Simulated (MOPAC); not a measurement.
# CH4N2OSi (SMILES [H]/N=C1\O[SiH]1N): PM6

Aim: the vertical electron affinity of CH4N2OSi at PM6, from 2 runs. 

The results are computed with MOPAC 23.2.5.

2 further runs of the same task are left out: 2 set aside as unsound or not needed.

## (1) The system as given

The species is CH4N2OSi (9 atoms), meant as a singlet with charge 0. SMILES: `[H]/N=C1\O[SiH]1N`. Geometry: relaxed at GFN2-xTB. This is one conformer, not always the lowest.

Bond lengths: N1–C2 1.234 Å, C2–O3 1.397 Å, C2–Si4 1.818 Å, O3–Si4 1.721 Å, Si4–N5 1.709 Å, N1–H6 1.021 Å, Si4–H7 1.440 Å, N5–H8 1.008 Å, N5–H9 1.007 Å. Some angles: N1–C2–O3 134.6°, N1–C2–Si4 162.2°, O3–C2–Si4 63.1°, C2–O3–Si4 70.5°, C2–Si4–O3 46.4°, C2–Si4–N5 122.5°, O3–Si4–N5 119.5°, C2–N1–H6 115.5°, C2–Si4–H7 122.5°, O3–Si4–H7 110.8°.

## (2) Energy and forces at PM6

File calc.mop:

```
PM6 1SCF BONDS GRADIENTS DISP AUX(PRECISION=6) THREADS=1
CH4N2OSi, PM6

N      0.534120 1     2.194340 1     0.868340 1
C      0.546340 1     1.041790 1     0.427280 1
O      1.027060 1    -0.182960 1     0.895840 1
Si     0.279020 1    -0.407250 1    -0.637250 1
N     -1.225110 1    -1.212940 1    -0.730450 1
H      0.968830 1     2.319060 1     1.783450 1
H      1.242250 1    -0.835360 1    -1.618930 1
H     -1.290500 1    -2.185740 1    -0.474760 1
H     -2.082010 1    -0.730930 1    -0.513520 1
```

Command:

```bash
$ mopac calc.mop
```

calc.out:

```text
MOPAC v23.2.5
PM6 CALCULATION RESULTS
[...]
           Empirical Formula: C H4 N2 O Si  =     9 atoms
      MOLECULAR POINT GROUP   :   C1
[...]
     SCF FIELD WAS ACHIEVED
[...]
                              SUM =        -18.19902 KCAL/MOL = FINAL HEAT OF FORMATION
          TOTAL ENERGY            =       -899.96813 EV
          ELECTRONIC ENERGY       =      -2713.81753 EV
          CORE-CORE REPULSION     =       1813.84940 EV
          COSMO AREA              =        118.57 SQUARE ANGSTROMS
          COSMO VOLUME            =        105.50 CUBIC ANGSTROMS
          GRADIENT NORM           =        118.92933          =       39.64311 PER ATOM
          IONIZATION POTENTIAL    =          9.575639 EV
          HOMO LUMO ENERGIES (EV) =         -9.576 -0.583
          NO. OF FILLED LEVELS    =         14
          MOLECULAR WEIGHT        =         88.1409         POINT GROUP:  C1
[...]
                             CARTESIAN COORDINATES
   1    N        0.534120000     2.194340000     0.868340000
   2    C        0.546340000     1.041790000     0.427280000
   3    O        1.027060000    -0.182960000     0.895840000
   4   Si        0.279020000    -0.407250000    -0.637250000
   5    N       -1.225110000    -1.212940000    -0.730450000
   6    H        0.968830000     2.319060000     1.783450000
   7    H        1.242250000    -0.835360000    -1.618930000
   8    H       -1.290500000    -2.185740000    -0.474760000
   9    H       -2.082010000    -0.730930000    -0.513520000
           Empirical Formula: C H4 N2 O Si  =     9 atoms
      MOLECULAR POINT GROUP   :   C1
[...]
              NET ATOMIC CHARGES AND DIPOLE CONTRIBUTIONS
  ATOM NO.   TYPE          CHARGE      No. of ELECS.   s-Pop       p-Pop       d-Pop
    1          N          -0.451265        5.4513     1.68223     3.76904
    2          C           0.199703        3.8003     1.14444     2.65585
    3          O          -0.500258        6.5003     1.80322     4.69704
    4         Si           0.555451        3.4445     1.03981     1.32108     1.08365
    5          N          -0.575654        5.5757     1.48777     4.08789
    6          H           0.229386        0.7706     0.77061
    7          H           0.035310        0.9647     0.96469
    8          H           0.255230        0.7448     0.74477
    9          H           0.252095        0.7479     0.74790
 DIPOLE           X         Y         Z       TOTAL
 POINT-CHG.    -1.795    -2.201    -2.819     4.001
 HYBRID        -0.263    -0.959     1.707     1.976
 SUM           -2.057    -3.160    -1.111     3.931
[...]
 * JOB ENDED NORMALLY *
[...]
```

It took 0.04 s on 1 thread of Intel Xeon Platinum 8375C at 2.90GHz (Ice Lake), shared host.

## (3) The doublet anion

File run.py:

```python
from ase.calculators.mopac import MOPAC
from ase import Atoms

mol = Atoms(
    ['N', 'C', 'O', 'Si', 'N', 'H', 'H', 'H', 'H'],
    positions=[
        [0.534120, 2.194340, 0.868340],
        [0.546340, 1.041790, 0.427280],
        [1.027060, -0.182960, 0.895840],
        [0.279020, -0.407250, -0.637250],
        [-1.225110, -1.212940, -0.730450],
        [0.968830, 2.319060, 1.783450],
        [1.242250, -0.835360, -1.618930],
        [-1.290500, -2.185740, -0.474760],
        [-2.082010, -0.730930, -0.513520],
    ],
)
calc = MOPAC(label="job", method="PM6", task="1SCF GRADIENTS RHF OPEN(1,1) PL AUX(PRECISION=6) THREADS=1 DOUBLET", charge=-1)
mol.calc = calc
epot = mol.get_potential_energy()
print(f"heat of formation: {epot:.6f} eV")
print("forces (eV/A):")
for sym, f in zip(mol.get_chemical_symbols(), mol.get_forces()):
    print(f"{sym:2s} {f[0]:10.5f} {f[1]:10.5f} {f[2]:10.5f}")
print("dipole (e A):", mol.get_dipole_moment().round(4))
print("heat of formation (kcal/mol): %.4f" % (calc.get_final_heat_of_formation() / 0.0433641153))
```

Command:

```bash
$ export ASE_MOPAC_COMMAND="mopac PREFIX.mop > /dev/null 2>&1"
$ python run.py
```

Standard output:

```text
heat of formation: -1.523941 eV
forces (eV/A):
N     0.62239    2.85584    2.42588
C    -0.99565   -1.01705   -2.86920
O     1.52152   -1.14745    2.44165
Si   -1.30919   -0.47270   -2.32790
N     0.34248   -0.41600    0.34026
H    -0.03106    0.56386    0.15409
H     0.18628   -0.21917    0.08789
H    -0.28465   -0.18854   -0.10959
H    -0.05212    0.04121   -0.14307
dipole (e A): [-0.3537 -0.5478  0.3412]
heat of formation (kcal/mol): -35.1429
```

The calculator wrote job.mop:

```
PM6 1SCF GRADIENTS RHF OPEN(1,1) PL AUX(PRECISION=6) THREADS=1 DOUBLET DISP RELSCF=0.0001 CHARGE=-1 
Title: ASE calculation

 N  0.53412 1 2.19434 1 0.86834 1
 C  0.54634 1 1.04179 1 0.42728 1
 O  1.02706 1 -0.18296 1 0.89584 1
 Si 0.27902 1 -0.40725 1 -0.63725 1
 N  -1.22511 1 -1.21294 1 -0.73045 1
 H  0.96883 1 2.31906 1 1.78345 1
 H  1.24225 1 -0.83536 1 -1.61893 1
 H  -1.2905 1 -2.18574 1 -0.47476 1
 H  -2.08201 1 -0.73093 1 -0.51352 1
```

It took 0.48 s on 1 thread of Intel Xeon Platinum 8375C at 2.90GHz (Ice Lake), shared host.

## (4) Outcome

Level: PM6.

```
                                                   quantity           value
                             singlet CH4N2OSi: total energy    -33.07322 Eh
                            singlet CH4N2OSi: dipole moment          3.93 D
                              singlet CH4N2OSi: HOMO energy        -9.58 eV
                              singlet CH4N2OSi: LUMO energy        -0.58 eV
                            singlet CH4N2OSi: HOMO–LUMO gap         8.99 eV
singlet CH4N2OSi: heat of formation at this unrelaxed shape  -18.2 kcal/mol
                 singlet CH4N2OSi: largest force on an atom      3.325 eV/Å
                                doublet anion: total energy    -33.10022 Eh
   doublet anion: heat of formation at this unrelaxed shape  -35.1 kcal/mol
                    doublet anion: largest force on an atom      3.798 eV/Å
          vertical electron affinity (to the doublet anion)        0.735 eV
```

What this shows: At fixed nuclei the extra electron is bound by 0.73 eV (70.9 kJ/mol). The largest force (singlet CH4N2OSi) is 3.33 eV/Å: the shape isn't a stationary point for this species at this level. A minimal valence basis can't be trusted even for the sign of an electron affinity.
